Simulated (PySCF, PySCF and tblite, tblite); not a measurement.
# C₃H₇B: a scan of ring puckering, part 4 of 4

PySCF and tblite. Atoms count from 0. The steps go on from the part before.

## 24. Couplings, coordinate held at 0: B3LYP/6-31G*+pcJ-1

Job settings and geometry (Å):

```
{"job": {"kind": "j", "xc": "B3LYP", "basis": {"default": "6-31G*", "H": "pcJ-1"}, "nuclei": ["H"], "every": 1, "pop": false}, "charge": 0, "multiplicity": 1}
B      1.229526     0.007246     0.116049
C      0.150914    -1.079759    -0.260414
C     -0.942712    -0.001436    -0.095774
C      0.089909     1.085656     0.275271
H      2.389753     0.009081     0.236659
H      0.038075    -1.922369     0.421974
H      0.198463    -1.506158    -1.262737
H     -1.495784     0.209601    -1.009685
H     -1.657109    -0.219235     0.697025
H      0.103439     1.927989    -0.416909
H     -0.060392     1.509426     1.268271
```

What it wrote:

```text
coarse grid: 8688 points
cycle   1  E = -143.3194324281  dE =  3.271e-01  |g| = 4.618e-01  |ddm| = 2.640e+00
cycle   2  E = -143.2864709245  dE =  3.296e-02  |g| = 5.811e-01  |ddm| = 9.748e-01
cycle   3  E = -143.3781375346  dE = -9.167e-02  |g| = 2.826e-02  |ddm| = 5.758e-01
cycle   4  E = -143.3783199321  dE = -1.824e-04  |g| = 8.667e-03  |ddm| = 3.457e-02
cycle   5  E = -143.3783330638  dE = -1.313e-05  |g| = 4.793e-03  |ddm| = 1.037e-02
cycle   6  E = -143.3783388230  dE = -5.759e-06  |g| = 1.533e-04  |ddm| = 3.800e-03
final grid: 82440 points
cycle   7  E = -143.3484157352  dE = -2.629e-05  |g| = 6.521e-03  |ddm| = 1.956e-02
cycle   8  E = -143.3484082789  dE =  7.456e-06  |g| = 8.433e-03  |ddm| = 1.315e-02
cycle   9  E = -143.3484270470  dE = -1.877e-05  |g| = 1.687e-04  |ddm| = 7.512e-03
cycle  10  E = -143.3484270524  dE = -5.435e-09  |g| = 7.251e-05  |ddm| = 2.105e-04
cycle  11  E = -143.3484270536  dE = -1.120e-09  |g| = 2.868e-05  |ddm| = 7.963e-05
cycle  12  E = -143.3484270538  dE = -2.106e-10  |g| = 3.767e-06  |ddm| = 2.504e-05
converged SCF energy = -143.3484270538

Indirect spin-spin couplings (Hz)
  i      j    bonds     total        FC       PSO       DSO        SD
  4 H    5 H    3     -1.556    -1.157     0.769    -1.169         -
  4 H    6 H    3     -1.591    -1.184     0.779    -1.186         -
  4 H    7 H    4      1.095     1.771     1.033    -1.708         -
  4 H    8 H    4      1.098     1.770     1.027    -1.699         -
  4 H    9 H    3     -1.596    -1.190     0.778    -1.184         -
  4 H   10 H    3     -1.555    -1.153     0.772    -1.174         -
  5 H    6 H    2    -23.049   -22.773     2.132    -2.408         -
  5 H    7 H    3      4.739     5.480     1.586    -2.328         -
  5 H    8 H    3     11.495    11.393     0.103    -0.000         -
  5 H    9 H    4     -5.857    -5.098     1.512    -2.271         -
  5 H   10 H    4      9.645    10.055     0.796    -1.206         -
  6 H    7 H    3     11.493    11.397     0.114    -0.018         -
  6 H    8 H    3      4.633     5.373     1.583    -2.322         -
  6 H    9 H    4      9.650    10.060     0.797    -1.208         -
  6 H   10 H    4     -5.917    -5.158     1.512    -2.270         -
  7 H    8 H    2    -13.066   -12.618     2.085    -2.533         -
  7 H    9 H    3     11.538    11.438     0.108    -0.008         -
  7 H   10 H    3      4.660     5.401     1.583    -2.323         -
  8 H    9 H    3      4.697     5.440     1.588    -2.330         -
  8 H   10 H    3     11.432    11.332     0.109    -0.009         -
  9 H   10 H    2    -22.950   -22.669     2.137    -2.418         -
```

It took 5.7 s on 1 thread of Intel Xeon Platinum 8488C, shared host; peak memory 0.54 GiB.

Key values: HOMO -7.67 eV, LUMO -0.98 eV; dipole 0.40 D.

## 25. Couplings, coordinate held at 15.7: B3LYP/6-31G*+pcJ-1

Job settings and geometry (Å):

```
{"job": {"kind": "j", "xc": "B3LYP", "basis": {"default": "6-31G*", "H": "pcJ-1"}, "nuclei": ["H"], "every": 1, "pop": false}, "charge": 0, "multiplicity": 1}
B      1.202775    -0.024771     0.239267
C      0.165017    -1.052074    -0.352675
C     -0.934050    -0.026510     0.004026
C      0.103156     1.104291     0.182386
H      2.266913    -0.113424     0.708225
H      0.054769    -2.044061     0.085266
H      0.224516    -1.189438    -1.431487
H     -1.698778     0.139988    -0.754740
H     -1.423095    -0.273506     0.944055
H      0.142455     1.732387    -0.706562
H     -0.055255     1.769297     1.031198
```

What it wrote:

```text
coarse grid: 8688 points
cycle   1  E = -143.3204298779  dE =  3.351e-01  |g| = 4.574e-01  |ddm| = 2.627e+00
cycle   2  E = -143.2874531119  dE =  3.298e-02  |g| = 5.784e-01  |ddm| = 9.626e-01
cycle   3  E = -143.3781042384  dE = -9.065e-02  |g| = 2.934e-02  |ddm| = 5.655e-01
cycle   4  E = -143.3782955807  dE = -1.913e-04  |g| = 1.053e-02  |ddm| = 3.807e-02
cycle   5  E = -143.3783174832  dE = -2.190e-05  |g| = 5.114e-03  |ddm| = 1.239e-02
cycle   6  E = -143.3783240404  dE = -6.557e-06  |g| = 2.441e-04  |ddm| = 4.149e-03
final grid: 82440 points
cycle   7  E = -143.3488686574  dE = -2.666e-05  |g| = 6.618e-03  |ddm| = 1.883e-02
cycle   8  E = -143.3488608389  dE =  7.818e-06  |g| = 8.597e-03  |ddm| = 1.327e-02
cycle   9  E = -143.3488803073  dE = -1.947e-05  |g| = 1.890e-04  |ddm| = 7.597e-03
cycle  10  E = -143.3488803140  dE = -6.654e-09  |g| = 9.154e-05  |ddm| = 2.434e-04
cycle  11  E = -143.3488803158  dE = -1.803e-09  |g| = 3.304e-05  |ddm| = 9.504e-05
cycle  12  E = -143.3488803161  dE = -2.743e-10  |g| = 3.034e-06  |ddm| = 2.827e-05
converged SCF energy = -143.3488803161

Indirect spin-spin couplings (Hz)
  i      j    bonds     total        FC       PSO       DSO        SD
  4 H    5 H    3      0.187     0.525     0.652    -0.990         -
  4 H    6 H    3     -1.846    -1.285     0.944    -1.504         -
  4 H    7 H    4      1.974     2.704     1.220    -1.950         -
  4 H    9 H    3     -1.844    -1.283     0.943    -1.504         -
  4 H   10 H    3      0.151     0.491     0.656    -0.996         -
  5 H    6 H    2    -21.626   -21.320     2.153    -2.459         -
  5 H    7 H    3      2.612     3.221     1.303    -1.912         -
  5 H    8 H    3      9.031     9.002     0.205    -0.176         -
  5 H    9 H    4     -3.811    -3.077     1.488    -2.222         -
  5 H   10 H    4     11.264    11.864     1.200    -1.800         -
  6 H    7 H    3     15.438    15.373     0.148    -0.084         -
  6 H    8 H    3      8.272     9.130     1.843    -2.701         -
  6 H    9 H    4      4.999     5.090     0.182    -0.274         -
  6 H   10 H    4     -3.813    -3.079     1.488    -2.222         -
  7 H    8 H    2    -11.724   -11.264     2.085    -2.545         -
  7 H    9 H    3     15.433    15.369     0.150    -0.087         -
  7 H   10 H    3      2.599     3.208     1.302    -1.911         -
  8 H    9 H    3      8.295     9.153     1.844    -2.702         -
  8 H   10 H    3      9.035     9.006     0.204    -0.175         -
  9 H   10 H    2    -21.582   -21.275     2.154    -2.462         -
```

It took 5.7 s on 1 thread of Intel Xeon Platinum 8488C, shared host; peak memory 0.54 GiB.

This run: HOMO -7.70 eV, LUMO -0.98 eV; dipole 0.47 D.

## 26. Couplings, coordinate held at 31: B3LYP/6-31G*+pcJ-1

Job settings and geometry (Å):

```
{"job": {"kind": "j", "xc": "B3LYP", "basis": {"default": "6-31G*", "H": "pcJ-1"}, "nuclei": ["H"], "every": 1, "pop": false}, "charge": 0, "multiplicity": 1}
B      1.138184    -0.043850     0.294988
C      0.203756    -1.030512    -0.479267
C     -0.847819    -0.051945     0.109660
C      0.138675     1.143719     0.058146
H      1.892019    -0.235036     1.164400
H      0.123442    -2.076498    -0.187922
H      0.168797    -0.971148    -1.562629
H     -1.753550     0.068462    -0.483780
H     -1.126703    -0.314179     1.128335
H      0.092827     1.596010    -0.927559
H      0.009762     1.926837     0.803253
```

What it wrote:

```text
coarse grid: 8688 points
cycle   1  E = -143.3239197853  dE =  3.722e-01  |g| = 4.408e-01  |ddm| = 2.600e+00
cycle   2  E = -143.2932675588  dE =  3.065e-02  |g| = 5.594e-01  |ddm| = 9.113e-01
cycle   3  E = -143.3779174671  dE = -8.465e-02  |g| = 3.379e-02  |ddm| = 5.282e-01
cycle   4  E = -143.3781569878  dE = -2.395e-04  |g| = 1.604e-02  |ddm| = 5.155e-02
cycle   5  E = -143.3782209328  dE = -6.395e-05  |g| = 4.862e-03  |ddm| = 1.758e-02
cycle   6  E = -143.3782268143  dE = -5.882e-06  |g| = 6.654e-04  |ddm| = 4.246e-03
final grid: 82440 points
cycle   7  E = -143.3479831169  dE = -3.036e-05  |g| = 6.678e-03  |ddm| = 2.022e-02
cycle   8  E = -143.3479746485  dE =  8.468e-06  |g| = 8.791e-03  |ddm| = 1.294e-02
cycle   9  E = -143.3479950058  dE = -2.036e-05  |g| = 2.656e-04  |ddm| = 7.593e-03
cycle  10  E = -143.3479950176  dE = -1.179e-08  |g| = 1.671e-04  |ddm| = 3.960e-04
cycle  11  E = -143.3479950244  dE = -6.815e-09  |g| = 3.276e-05  |ddm| = 1.571e-04
cycle  12  E = -143.3479950247  dE = -2.780e-10  |g| = 3.195e-06  |ddm| = 2.964e-05
converged SCF energy = -143.3479950247

Indirect spin-spin couplings (Hz)
  i      j    bonds     total        FC       PSO       DSO        SD
  4 H    5 H    3      2.684     2.970     0.495    -0.781         -
  4 H    6 H    3      1.512     2.340     1.215    -2.043         -
  4 H    7 H    4     -1.669    -0.966     1.403    -2.106         -
  4 H    8 H    4      0.586     0.688     0.259    -0.361         -
  4 H    9 H    3      1.466     2.289     1.212    -2.034         -
  4 H   10 H    3      2.604     2.884     0.489    -0.769         -
  5 H    6 H    2    -16.136   -15.739     2.226    -2.623         -
  5 H    7 H    3      1.888     2.423     1.126    -1.661         -
  5 H    8 H    3      7.590     7.666     0.332    -0.407         -
  5 H    9 H    4     -1.405    -0.721     1.431    -2.115         -
  5 H   10 H    4      8.154     8.807     1.394    -2.048         -
  6 H    7 H    3     20.442    20.417     0.179    -0.153         -
  6 H    8 H    3     12.966    13.867     1.964    -2.865         -
  6 H    9 H    4      0.462     0.283    -0.399     0.578         -
  6 H   10 H    4     -1.353    -0.669     1.431    -2.115         -
  7 H    8 H    2    -13.035   -12.568     2.068    -2.535         -
  7 H    9 H    3     20.346    20.322     0.181    -0.156         -
  7 H   10 H    3      1.872     2.410     1.132    -1.670         -
  8 H    9 H    3     13.036    13.939     1.966    -2.869         -
  8 H   10 H    3      7.637     7.716     0.341    -0.420         -
  9 H   10 H    2    -16.095   -15.699     2.227    -2.624         -
```

Wall time 5.9 s (1 thread of Intel Xeon Platinum 8488C, shared host); peak memory 0.55 GiB.

Key values: HOMO -7.64 eV, LUMO -0.70 eV; dipole 0.74 D.

## 27. The scan in numbers

Job settings and geometry (Å):

```
{"job": {"smiles": "B1CCC1", "charge": 0, "mult": 1, "motion": "ring puckering", "what": "4-membered ring", "atoms": [0, 1, 2, 3], "ring": [0, 1, 2, 3], "study": "scan", "drives": [{"terms": [["t", [0, 1, 2, 3], 1]], "values": [-40, -32, -24, -16, -8, 0, 8, 16, 24, 32, 40]}], "seed": 444, "jobs": [{"kind": "nmr", "xc": "PBE0", "basis": "pcSseg-2", "every": 1}, {"kind": "j", "xc": "B3LYP", "basis": {"default": "6-31G*", "H": "pcJ-1"}, "nuclei": ["H"], "every": 1}], "xc": "PBE0", "basis": "pcSseg-2", "kind": "scan"}, "charge": 0, "multiplicity": 1}
B      1.225851     0.004108     0.117585
C      0.146036    -1.082541    -0.256941
C     -0.946527    -0.002904    -0.094398
C      0.087337     1.084279     0.272855
H      2.386603     0.006689     0.235430
H      0.031833    -1.925721     0.424574
H      0.194446    -1.507176    -1.259826
H     -1.499227     0.205888    -1.009195
H     -1.661015    -0.216397     0.699216
H      0.100965     1.925548    -0.420338
H     -0.060877     1.510899     1.265076
```

What it wrote:

```text
coordinate    xTB      DFT (kcal/mol)
   -37.90    3.773    0.321
   -31.00    2.012    0.000
   -23.30    0.945    0.364
   -15.60    0.273    0.443
    -7.90    0.027    0.736
     0.00    0.000    0.921
     7.90    0.028    0.736
    15.70    0.273    0.458
    23.30    0.945    0.347
    31.00    2.012    0.019
    37.90    3.775    0.362
```

Hardware: 1 thread of Intel Xeon Platinum 8488C, shared host.

Shieldings (ppm) of atoms that vary much, hydrogens weighed ten times:

```
coordinate (°)  DFT energy (kcal/mol)     B0     H4     C2     H8     H7
         -37.9                   0.32   47.5  25.59  193.3  29.00  31.59
         -31.0                   0.00   27.1  24.54  185.7  29.13  31.07
         -23.3                   0.36    6.1  23.39  175.2  29.18  30.27
         -15.6                   0.44   -5.4  22.78  167.5  29.16  29.63
          -7.9                   0.74  -10.2  22.54  164.1  29.13  29.30
           0.0                   0.92  -11.8  22.45  162.9  29.15  29.15
           7.9                   0.74  -10.2  22.54  164.1  29.30  29.13
          15.7                   0.46   -5.4  22.78  167.6  29.64  29.17
          23.3                   0.35    6.1  23.39  175.2  30.26  29.17
          31.0                   0.02   27.0  24.54  185.7  31.07  29.14
          37.9                   0.36   47.2  25.56  193.2  31.59  29.00
```

Couplings (Hz) that vary most:

```csv
coordinate (°),H6–H7,H5–H8,H8–H9,H7–H10,H7–H9,H8–H10
-37.9,6.3,19.2,1.1,15.0,6.5,19.0
-31.0,7.6,20.4,1.9,13.0,7.6,20.3
-23.3,8.4,18.6,2.4,10.5,8.4,18.6
-15.6,9.0,15.4,2.6,8.3,9.0,15.4
-7.9,10.1,13.4,3.5,6.2,10.1,13.4
0.0,11.5,11.5,4.7,4.7,11.5,11.4
7.9,13.4,10.1,6.2,3.6,13.4,10.1
15.7,15.4,9.0,8.3,2.6,15.4,9.0
23.3,18.6,8.4,10.5,2.4,18.6,8.4
31.0,20.4,7.6,13.0,1.9,20.3,7.6
37.9,19.1,6.3,15.1,1.1,18.9,6.5
```

## 28. Summary of results

This closing draws on all 4 parts.

```
                   quantity                        value
energy range along the scan  DFT 0.92, xTB 3.77 kcal/mol
             range of σ(B0)            -11.8 to 47.5 ppm
```

**Reading.** The coupling H6–H7 swings from 6.3 to 20.4 Hz along the coordinate. The DFT energy changes by 0.92 kcal/mol over the points computed, against kT of 0.59 kcal/mol at 298 K.
